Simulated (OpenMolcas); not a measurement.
# singlet SnH2F+ at 4 levels

Aim: a comparison of 4 runs (B2PLYP/def2-TZVPP, B3LYP/def2-TZVPP, M06-L/def2-TZVPP, MP2/def2-TZVPP) of singlet SnH2F+. 

The results are computed with OpenMolcas 26.06.

1 further run of the same task is left out (it didn't finish).

**1. The molecule**

SnH2F+ has 4 atoms, charge +1, and is taken as a singlet. As SMILES of the parent species, `[F][SnH2]`. The shape is that of a PBE0-D4/def2-TZVP optimisation. That shape belongs to the parent species and isn't relaxed for this state.

Bond lengths: F1–Sn2 1.932 Å, Sn2–H3 1.726 Å, Sn2–H4 1.726 Å. Angles: F1–Sn2–H3 103.3°, F1–Sn2–H4 103.3°, H3–Sn2–H4 113.3°.

**2. The energy at B2PLYP/def2-TZVPP (core potential) (run 1)**

struct.xyz

```xyz
4

F     -1.552600    -0.190000     0.640700
Sn     0.028300    -0.242200    -0.468300
H      1.184100    -1.054400     0.524100
H      0.395700     1.426200    -0.716700
```

run.inp

```
&gateway
 baslib = $CurrDir
 coord = struct.xyz
 basis = def2-TZVPP
 group = NoSym

&seward
 gridinput
 Grid=UltraFine
 End of Grid

&scf
 charge = 1
 ksdft = B2PLYP_SCF
 thresholds = 1e-10 1e-07 1e-07 1e-05
 prorbitals = 1 1

&mbpt2
 frozen = 5
```

The basis set def2-TZVPP is read from a file made from the Basis Set Exchange's data (not shown).

Run with:

```console
export MOLCAS_MEM=1860
pymolcas run.inp > run.log
```

Output:

```text
--- Start Module: gateway ---
[...]
--- Stop Module: gateway /rc=_RC_ALL_IS_WELL_ ---
[...]
      Basis functions          109
[...]
--- Start Module: scf ---
[...]
       Convergence after  20 Iterations
[...]
::    Total KS-DFT energy                            -314.5944868917
[...]
      Total spin, S                                     0.0000000000
[...]
      Total electronic charge=   32.000000
      Total            charge=    1.000000
[...]
      Dipole Moment (debye):
      Origin of the operator (angstrom)=   -0.1739   -0.2290   -0.3135
                   X=  3.1979E+00               Y= -5.3617E-01               Z= -3.1042E+00           Total=  4.4889E+00
      Center of Charge (angstrom)
[...]
--- Stop Module: scf /rc=_RC_ALL_IS_WELL_ ---
[...]
--- Start Module: mbpt2 ---
[...]
 ###    WARNING: MP2 implementation intended for RHF references only         ###
 ###############################################################################
MBPT2 WARNING: Reference function according to RunFile:KS-DFT
I'll assume you know what you're doing and continue
WARNING!
Default frozen orbitals as non valence orbitals is overwritten by user input.
Default values:   1
[...]
       Reference weight ( Cref**2 )         =        0.82229
::    Total MBPT2 energy                             -315.2687300358
[...]
      Total MBPT2 calculations                           0.68      0.77
--- Stop Module: mbpt2 /rc=_RC_ALL_IS_WELL_ ---
[...]
```

Run time: 41 s. Hardware: 1 thread of Intel Xeon Platinum 8259CL at 2.50GHz (Skylake/Cascade Lake), shared host; peak memory 0.64 GiB.

**3. The energy at B3LYP/def2-TZVPP (core potential) (run 2)**

geom.xyz

```xyz
4

F     -1.552600    -0.190000     0.640700
Sn     0.028300    -0.242200    -0.468300
H      1.184100    -1.054400     0.524100
H      0.395700     1.426200    -0.716700
```

job.input

```
&GATEWAY
  BasLib=$CurrDir
  Coord=geom.xyz
  Basis=def2-TZVPP
  Group=NoSym

&SEWARD
  GridInput
  Grid=UltraFine
  End of Grid

&SCF
  Charge=1
  KSDFT=B3LYP
  Thresholds=1e-10 1e-07 1e-07 1e-05
  PrOrbitals=1 2
```

The basis set def2-TZVPP is read from a file made from the Basis Set Exchange's data (not shown).

Run with:

```console
export MOLCAS_MEM=1860
pymolcas job.input > job.log
```

Output:

```text
--- Start Module: gateway ---
[...]
--- Stop Module: gateway /rc=_RC_ALL_IS_WELL_ ---
--- Start Module: seward ---
[...]
      Basis functions          109
--- Stop Module: seward /rc=_RC_ALL_IS_WELL_ ---
[...]
--- Start Module: scf ---
[...]
       Convergence after  19 Iterations
[...]
::    Total KS-DFT energy                            -315.1161916271
[...]
      Total spin, S                                     0.0000000000
[...]
      Total electronic charge=   32.000000
      Total            charge=    1.000000
[...]
      Dipole Moment (debye):
      Origin of the operator (angstrom)=   -0.1739   -0.2290   -0.3135
                   X=  3.0107E+00               Y= -4.0199E-01               Z= -2.7171E+00           Total=  4.0754E+00
      Center of Charge (angstrom)
[...]
--- Stop Module: scf /rc=_RC_ALL_IS_WELL_ ---
[...]
```

Run time: 39 s. Hardware: 1 thread of Intel Xeon Platinum 8259CL at 2.50GHz (Skylake/Cascade Lake), shared host; peak memory 0.64 GiB.

Run 3 isn't shown in full; the table further down has it.

**4. A single-point energy at MP2/def2-TZVPP (core potential) (run 4)**

run.input

```
&GATEWAY
 BasLib = $CurrDir
 Coord
 4
 angstrom
 F       -1.552600      -0.190000       0.640700
 Sn       0.028300      -0.242200      -0.468300
 H        1.184100      -1.054400       0.524100
 H        0.395700       1.426200      -0.716700
 Basis = def2-TZVPP
 Group = NoSym

&SEWARD

&SCF
 Charge = 1
 Thresholds = 1e-10 1e-07 1e-07 1e-05
 PrOrbitals = 1 1

&MBPT2
 Frozen = 5
```

The basis set def2-TZVPP is read from a file made from the Basis Set Exchange's data (not shown).

Run with:

```console
export MOLCAS_MEM=1860
pymolcas run.input > run.log
```

Output:

```text
--- Start Module: gateway ---
[...]
--- Stop Module: gateway /rc=_RC_ALL_IS_WELL_ ---
[...]
      Basis functions          109
[...]
--- Start Module: scf ---
[...]
       Convergence after  18 Iterations
[...]
::    Total SCF energy                               -313.6658328741
[...]
      Total spin, S                                     0.0000000000
[...]
      Total electronic charge=   32.000000
      Total            charge=    1.000000
[...]
      Dipole Moment (debye):
      Origin of the operator (angstrom)=   -0.1739   -0.2290   -0.3135
                   X=  3.3116E+00               Y= -7.3309E-01               Z= -3.5702E+00           Total=  4.9245E+00
      Center of Charge (angstrom)
[...]
--- Stop Module: scf /rc=_RC_ALL_IS_WELL_ ---
[...]
--- Start Module: mbpt2 ---
[...]
WARNING!
Default frozen orbitals as non valence orbitals is overwritten by user input.
Default values:   1
[...]
       Reference weight ( Cref**2 )         =        0.88339
::    Total MBPT2 energy                             -314.2233929590
[...]
      Total MBPT2 calculations                           0.68      0.76
--- Stop Module: mbpt2 /rc=_RC_ALL_IS_WELL_ ---
[...]
```

Run time: 20 s. Hardware: 1 thread of Intel Xeon Platinum 8259CL at 2.50GHz (Skylake/Cascade Lake), shared host; peak memory 0.64 GiB.

**5. All runs side by side**

```
run                               level  frozen core orbitals  integration grid  energy (Eh)  HOMO energy (eV)  LUMO energy (eV)  HOMO–LUMO gap (eV)  wall time
  1  B2PLYP/def2-TZVPP (core potential)                     5         UltraFine  -314.776533            -17.26            -10.30                6.96       41 s
  2   B3LYP/def2-TZVPP (core potential)                     –         UltraFine  -315.116192            -15.84            -11.68                4.15       39 s
  3   M06-L/def2-TZVPP (core potential)                     –         UltraFine  -315.190798            -14.78            -11.93                2.85       66 s
  4     MP2/def2-TZVPP (core potential)                     5                 –  -314.223393            -19.15             -8.22               10.93       20 s
```

**6. Results**

| quantity | value |
| --- | --- |
| run 4: total energy | -314.22339 Eh |
| run 4: HOMO energy (Hartree–Fock orbitals) | -19.15 eV |
| run 4: LUMO energy (Hartree–Fock orbitals) | -8.22 eV |
| run 4: HOMO–LUMO gap (Hartree–Fock orbitals) | 10.93 eV |
| run 4: correlation energy (5 core orbitals frozen) | -557.6 mEh |

**Reading.** Over runs 1, 2, 3 the HOMO–LUMO gap runs from 2.85 eV (M06-L/def2-TZVPP) to 6.96 eV (B2PLYP/def2-TZVPP). A double hybrid's value is that of its SCF part. For B2PLYP the log adds the whole second-order term; the table takes 0.27 of it, as the functional is defined. Totals of different functionals can't be ranked against each other. All runs together took 2.8 min, the longest 66 s.
